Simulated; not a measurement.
# Si5As3: properties of a relaxed candidate

Program: an electronic-structure code. Level of theory: DFT PBE, scalar-relativistic, plane waves, PAW. These are calculated values, not measurements.

### 1 Starting point

The structure is cubic, space group Im-3m (No. 229). The conventional cell has a = 6.410 Å, b = 6.410 Å, c = 6.410 Å, α = 90.00°, β = 90.00°, γ = 90.00°. Around Si (site symmetry -3m) lie 2 Si at 2.78 Å and 6 As at 2.78 Å. Si (site symmetry m-3m) is surrounded by 8 Si at 2.78 Å. As (site symmetry 4/mmm) is surrounded by 8 Si at 2.78 Å.

Structure file:

```xyz
8
Lattice="-3.2050 3.2050 3.2050 3.2050 -3.2050 3.2050 3.2050 3.2050 -3.2050" Properties=species:S:1:pos:R:3 pbc="T T T"
Si    1.6025    1.6025    1.6025
Si    1.6025    1.6025   -1.6025
Si    1.6025   -1.6025    1.6025
Si   -1.6025    1.6025    1.6025
Si    0.0000    0.0000    0.0000
As    3.2050    0.0000    0.0000
As    0.0000    3.2050    0.0000
As    0.0000    0.0000    3.2050
```

It is the end of an earlier relaxation with the same method, starting from a generated guess, and another structure or a mixture of phases may lie lower. At a tolerance of 0.05 Å it has space group Im-3m (No. 229); it has 16.46 Å³/atom, an uncorrected energy of +0.53 eV/atom over the elements.

### 2 Electronic structure at the relaxed geometry

input.yaml reads:

```yaml
crystal:
  lattice:
    - [-3.2050078576, 3.2050078576, 3.2050078576]
    - [3.2050078576, -3.2050078576, 3.2050078576]
    - [3.2050078576, 3.2050078576, -3.2050078576]
  atoms:
    - { symbol: Si, position: [0.5, 0.5, 0.5] }
    - { symbol: Si, position: [0.0, 0.0, 0.5] }
    - { symbol: Si, position: [0.0, 0.5, 0.0] }
    - { symbol: Si, position: [0.5, 0.0, 0.0] }
    - { symbol: Si, position: [0.0, 0.0, 0.0] }
    - { symbol: As, position: [0.0, 0.5, 0.5] }
    - { symbol: As, position: [0.5, 0.0, 0.5] }
    - { symbol: As, position: [0.5, 0.5, 0.0] }
basis:
  ecutwfc: 420
kpoints:
  mp_grid: { grid: [8, 8, 8] }
  band_path:
    path:
      - [[0.0, 0.0, 0.0], [0.5, -0.5, 0.5], [0.0, 0.0, 0.5], [0.0, 0.0, 0.0], [0.25, 0.25, 0.25], [0.5, -0.5, 0.5]]
      - [[0.25, 0.25, 0.25], [0.0, 0.0, 0.5]]
    npoints: 14
hamiltonian:
  xc: pbe
scf:
  occupations: { method: gaussian, width: 0.1 }
  n_extra_bands: 20
output:
  forces: true
  stress: true
  eigenvalues: true
  populations: true
  dos: { projected: true, de: 0.02, nscf_kmesh: { grid: [12, 12, 12] } }
  bader: true
  write_density: true
  write_potential: true
  elf: true
  volumetric_format: npy
```

Command:

```bash
> dft run input.yaml --threads 1 --pin off --max-ram 2048MiB --backend cpu --events-out ev --progress --plain --runs-dir out
```

**Question.** How long does this run take on 1 thread of Arm Neoverse V2, shared host, and how much memory does it need?

About 88 s, with a peak of 0.65 GiB.
